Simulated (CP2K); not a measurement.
# C2H7NSi (SMILES NC1C[SiH2]1) at BLYP-D3(BJ)/DZVP-MOLOPT-SR-GTH (core potential)

What is the vertical ionisation energy of C2H7NSi at BLYP-D3(BJ)/DZVP-MOLOPT-SR-GTH (core potential)? 

The results are computed with CP2K 2026.2.

1 further run of the same task is left out (set aside as unsound or not needed).

### 1 The system as given

C2H7NSi has 11 atoms, charge 0, and is taken as a singlet. As SMILES, `NC1C[SiH2]1`. The shape is that of a PBE0-D4/def2-TZVP optimisation. This is one conformer, not always the lowest.

Bond lengths: N1–C2 1.437 Å, C2–C3 1.539 Å, C2–Si4 1.862 Å, C3–Si4 1.848 Å, N1–H5 1.011 Å, N1–H6 1.014 Å, C2–H7 1.094 Å, C3–H8 1.085 Å, C3–H9 1.086 Å, Si4–H10 1.479 Å, Si4–H11 1.476 Å. Some angles: N1–C2–C3 114.5°, N1–C2–Si4 118.4°, C3–C2–Si4 65.0°, C2–C3–Si4 65.9°, C2–Si4–C3 49.0°, N1–C2–H7 118.0°, C3–C2–H7 113.0°, Si4–C2–H7 116.4°, C2–N1–H5 111.6°, C2–N1–H6 111.3°.

### 2 A single-point energy at BLYP-D3(BJ)/DZVP-MOLOPT-SR-GTH (core potential)

The input, run.inp:

```
&GLOBAL
    PROJECT run
    RUN_TYPE ENERGY
    PRINT_LEVEL MEDIUM
&END GLOBAL

&FORCE_EVAL
    METHOD QS
    &DFT
        BASIS_SET_FILE_NAME BASIS_MOLOPT
        POTENTIAL_FILE_NAME GTH_POTENTIALS
        # Quickstep
        &QS
            METHOD GPW
            EPS_DEFAULT 1.0E-10
        &END QS
        &MGRID
            CUTOFF 400
            REL_CUTOFF 50
            NGRIDS 4
        &END MGRID
        # isolated system
        &POISSON
            PERIODIC NONE
            POISSON_SOLVER MULTIPOLE
        &END POISSON
        &SCF
            SCF_GUESS ATOMIC
            EPS_SCF 1.0E-06
            MAX_SCF 40
            &OT
                MINIMIZER CG
                PRECONDITIONER FULL_ALL
            &END OT
            &OUTER_SCF
                EPS_SCF 1.0E-06
                MAX_SCF 8
            &END OUTER_SCF
        &END SCF
        # functional
        &XC
            &XC_FUNCTIONAL BLYP
            &END XC_FUNCTIONAL
            &VDW_POTENTIAL
                POTENTIAL_TYPE PAIR_POTENTIAL
                &PAIR_POTENTIAL
                    TYPE DFTD3(BJ)
                    PARAMETER_FILE_NAME dftd3.dat
                    REFERENCE_FUNCTIONAL BLYP
                    R_CUTOFF 15
                &END PAIR_POTENTIAL
            &END VDW_POTENTIAL
        &END XC
        &PRINT
            &MOMENTS
                PERIODIC F
                REFERENCE COM
                MAX_MOMENT 1
            &END MOMENTS
            &MO_CUBES
                NLUMO 1
                NHOMO -1
                WRITE_CUBE F
            &END MO_CUBES
            &HIRSHFELD OFF
            &END HIRSHFELD
        &END PRINT
    &END DFT
    # atoms, cell and kinds
    &SUBSYS
        &CELL
            ABC 11.1 10.3 10.3
            PERIODIC NONE
        &END CELL
        &COORD
            N     -1.337200     0.826100    -0.314200
            C      0.048100     0.587400    -0.015100
            C      0.296100    -0.519700     1.025200
            Si     0.845000    -0.955900    -0.685100
            H     -1.450400     1.288300    -1.206000
            H     -1.774000     1.401500     0.397500
            H      0.701400     1.454200     0.118600
            H      1.025100    -0.311700     1.801300
            H     -0.607900    -0.997000     1.390600
            H      2.288700    -0.939900    -1.005500
            H      0.030300    -1.890100    -1.486800
        &END COORD
        &TOPOLOGY
            &CENTER_COORDINATES
            &END CENTER_COORDINATES
        &END TOPOLOGY
        &KIND N
            BASIS_SET DZVP-MOLOPT-SR-GTH-q5
            POTENTIAL GTH-BLYP-q5
        &END KIND
        &KIND C
            BASIS_SET DZVP-MOLOPT-SR-GTH-q4
            POTENTIAL GTH-BLYP-q4
        &END KIND
        &KIND Si
            BASIS_SET DZVP-MOLOPT-SR-GTH-q4
            POTENTIAL GTH-BLYP-q4
        &END KIND
        &KIND H
            BASIS_SET DZVP-MOLOPT-SR-GTH-q1
            POTENTIAL GTH-BLYP-q1
        &END KIND
    &END SUBSYS
&END FORCE_EVAL
```

On the command line:

```bash
$ OMP_NUM_THREADS=1 cp2k.psmp -i run.inp -o run.out
```

Log:

```text
CP2K| version string:                                       CP2K version 2026.2
[...]
 GLOBAL| Method name                                                        CP2K
[...]
 GLOBAL| Run type                                                         ENERGY
[...]
 DFT| Spin restricted Kohn-Sham (RKS) calculation                            RKS
 DFT| Multiplicity                                                             1
[...]
 DFT| Charge                                                                   0
[...]
 FUNCTIONAL| BECKE88:
 FUNCTIONAL| LYP:
[...]
 QS| Method:                                                                 GPW
[...]
 QS| Density cutoff [a.u.]:                                                200.0
[...]
 QS| Relative density cutoff [a.u.]:                                        25.0
[...]
                             - Atoms:                                         11
[...]
                             - Spherical basis functions:                     87
[...]
 Number of electrons:                                                         24
[...]
     1 OT CG       0.15E+00    5.2     0.19627043       -26.8186581106 -2.68E+01
[...]
    20 OT CG       0.83E-01    4.8     0.00000084       -29.2541142717 -8.37E-11
  *** SCF run converged in    20 steps ***
[...]
  Overlap energy of the core charge distribution:               0.00000118102084
  Self energy of the core charge distribution:                -71.76469264226360
  Core Hamiltonian energy:                                     21.62182772859495
  Hartree energy:                                              30.57378014111760
  Exchange-correlation energy:                                 -9.66789481223132
  Dispersion energy:                                           -0.01713586792020
  Total energy:                                               -29.25411427168174
[...]
                     Mulliken Population Analysis
 #  Atom  Element  Kind  Atomic population                           Net charge
       1     N        1          5.193225                             -0.193225
       2     C        2          4.146357                             -0.146357
       3     C        2          4.243346                             -0.243346
       4     Si       3          3.854279                              0.145721
       5     H        4          0.899013                              0.100987
       6     H        4          0.898839                              0.101161
       7     H        4          0.938097                              0.061903
       8     H        4          0.942480                              0.057520
       9     H        4          0.937606                              0.062394
      10     H        4          0.974267                              0.025733
      11     H        4          0.972490                              0.027510
 # Total charge                             24.000000                 -0.000000
[...]
  Dipole moment [Debye]
    X=  0.2134268E+00 Y=  0.1165754E+01 Z=  0.2600157E-01  Total=      1.1854157
[...]
 HOMO - LUMO gap [eV] :    4.867816
 ENERGY| Total FORCE_EVAL ( QS ) energy [hartree]            -29.254114271681736
[...]
```

Wall time 2.6 min (1 thread of Intel Xeon at 2.50GHz (Skylake/Cascade Lake), shared host); peak memory 0.93 GiB.

### 3 The doublet cation at the same level

The input, run.inp:

```
&GLOBAL
   PROJECT_NAME run
   RUN_TYPE ENERGY
   PRINT_LEVEL MEDIUM
&END GLOBAL

&FORCE_EVAL
   METHOD QS
   &DFT
      BASIS_SET_FILE_NAME BASIS_MOLOPT
      POTENTIAL_FILE_NAME GTH_POTENTIALS
      CHARGE 1
      MULTIPLICITY 2
      UNRESTRICTED_KOHN_SHAM T
      &QS
         METHOD GPW
         EPS_DEFAULT 1.0E-10
      &END QS
      &MGRID
         CUTOFF 400
         REL_CUTOFF 50
         NGRIDS 4
      &END MGRID
      ! cluster boundary conditions
      &POISSON
         PERIODIC NONE
         POISSON_SOLVER MULTIPOLE
      &END POISSON
      ! SCF settings
      &SCF
         SCF_GUESS ATOMIC
         EPS_SCF 1.0E-05
         MAX_SCF 40
         &OT
            MINIMIZER DIIS
            PRECONDITIONER FULL_ALL
         &END OT
         &OUTER_SCF
            EPS_SCF 1.0E-05
            MAX_SCF 2
         &END OUTER_SCF
      &END SCF
      ! exchange and correlation
      &XC
         &XC_FUNCTIONAL BLYP
         &END XC_FUNCTIONAL
         &VDW_POTENTIAL
            POTENTIAL_TYPE PAIR_POTENTIAL
            &PAIR_POTENTIAL
               TYPE DFTD3(BJ)
               PARAMETER_FILE_NAME dftd3.dat
               REFERENCE_FUNCTIONAL BLYP
               R_CUTOFF 15
            &END PAIR_POTENTIAL
         &END VDW_POTENTIAL
      &END XC
      ! extra output
      &PRINT
         &MOMENTS
            PERIODIC F
            REFERENCE COM
            MAX_MOMENT 1
         &END MOMENTS
         &MO_CUBES
            NLUMO 2
            NHOMO -1
            WRITE_CUBE F
         &END MO_CUBES
         &HIRSHFELD OFF
         &END HIRSHFELD
      &END PRINT
   &END DFT
   ! structure
   &SUBSYS
      &CELL
         ABC 11.1 10.3 10.3
         PERIODIC NONE
      &END CELL
      &COORD
         N      3.955450     6.194050     4.678550
         C      5.340750     5.955350     4.977650
         C      5.588750     4.848250     6.017950
         Si     6.137650     4.412050     4.307650
         H      3.842250     6.656250     3.786750
         H      3.518650     6.769450     5.390250
         H      5.994050     6.822150     5.111350
         H      6.317750     5.056250     6.794050
         H      4.684750     4.370950     6.383350
         H      7.581350     4.428050     3.987250
         H      5.322950     3.477850     3.505950
      &END COORD
      &KIND N
         BASIS_SET DZVP-MOLOPT-SR-GTH-q5
         POTENTIAL GTH-BLYP-q5
      &END KIND
      &KIND C
         BASIS_SET DZVP-MOLOPT-SR-GTH-q4
         POTENTIAL GTH-BLYP-q4
      &END KIND
      &KIND Si
         BASIS_SET DZVP-MOLOPT-SR-GTH-q4
         POTENTIAL GTH-BLYP-q4
      &END KIND
      &KIND H
         BASIS_SET DZVP-MOLOPT-SR-GTH-q1
         POTENTIAL GTH-BLYP-q1
      &END KIND
   &END SUBSYS
&END FORCE_EVAL
```

On the command line:

```bash
$ OMP_NUM_THREADS=1 cp2k.psmp -i run.inp > run.out 2>&1
```

Log (excerpt; [...] marks lines left out):

```text
CP2K| version string:                                       CP2K version 2026.2
[...]
 GLOBAL| Method name                                                        CP2K
[...]
 GLOBAL| Run type                                                         ENERGY
[...]
 DFT| Spin unrestricted (spin-polarized) Kohn-Sham calculation               UKS
 DFT| Multiplicity                                                             2
[...]
 DFT| Charge                                                                   1
[...]
 FUNCTIONAL| BECKE88:
 FUNCTIONAL| LYP:
[...]
 QS| Method:                                                                 GPW
[...]
 QS| Density cutoff [a.u.]:                                                200.0
[...]
 QS| Relative density cutoff [a.u.]:                                        25.0
[...]
                             - Atoms:                                         11
[...]
                             - Spherical basis functions:                     87
[...]
 Number of electrons:                                                         12
[...]
     1 OT DIIS     0.15E+00    9.1     0.11035660       -26.4712317265 -2.65E+01
[...]
    28 OT DIIS     0.15E+00    9.9     0.00000676       -28.9607810757 -1.57E-07
  *** SCF run converged in    28 steps ***
[...]
  Overlap energy of the core charge distribution:               0.00000118102084
  Self energy of the core charge distribution:                -71.76469264226360
  Core Hamiltonian energy:                                     21.28951256277936
  Hartree energy:                                              30.88377853682382
  Exchange-correlation energy:                                 -9.35224484611246
  Dispersion energy:                                           -0.01713586792020
  Total energy:                                               -28.96078107567224
[...]
                     Mulliken Population Analysis
 #  Atom  Element  Kind  Atomic population (alpha,beta) Net charge  Spin moment
       1     N        1         2.645345     2.307287     0.047368     0.338059
       2     C        2         2.113409     1.972221    -0.085630     0.141188
       3     C        2         2.163359     1.971703    -0.135062     0.191656
[...]
  Dipole moment [Debye]
    X= -0.4257481E+00 Y=  0.1740747E+01 Z=  0.6753820E-01  Total=      1.7933276
[...]
 HOMO - LUMO gap [eV] :    1.245557
 ENERGY| Total FORCE_EVAL ( QS ) energy [hartree]            -28.960781075672237
[...]
```

It took 4.7 min on 1 thread of Intel Xeon at 2.50GHz (Skylake/Cascade Lake), shared host; peak memory 1.2 GiB.

### 4 Summary of results

At BLYP-D3(BJ)/DZVP-MOLOPT-SR-GTH (core potential):

| quantity | value |
| --- | --- |
| singlet C2H7NSi: total energy | -29.25411 Eh |
| singlet C2H7NSi: dipole moment | 1.19 D |
| singlet C2H7NSi: HOMO energy | -4.90 eV |
| singlet C2H7NSi: LUMO energy | -0.03 eV |
| singlet C2H7NSi: HOMO–LUMO gap | 4.87 eV |
| singlet C2H7NSi: dispersion energy | -44.99 kJ/mol |
| doublet cation: total energy | -28.96078 Eh |
| doublet cation: HOMO energy (highest over α and β) | -11.96 eV |
| doublet cation: LUMO energy (lowest over α and β) | -11.06 eV |
| doublet cation: dispersion energy | -44.99 kJ/mol |
| doublet cation: ⟨S²⟩ | 0.753 |
| vertical ionisation energy (to the doublet cation) | 7.982 eV |

The vertical ionisation energy comes to 7.98 eV (184 kcal/mol). −ε(HOMO) before ionisation, 4.90 eV, is 3.08 eV below this ionisation energy.
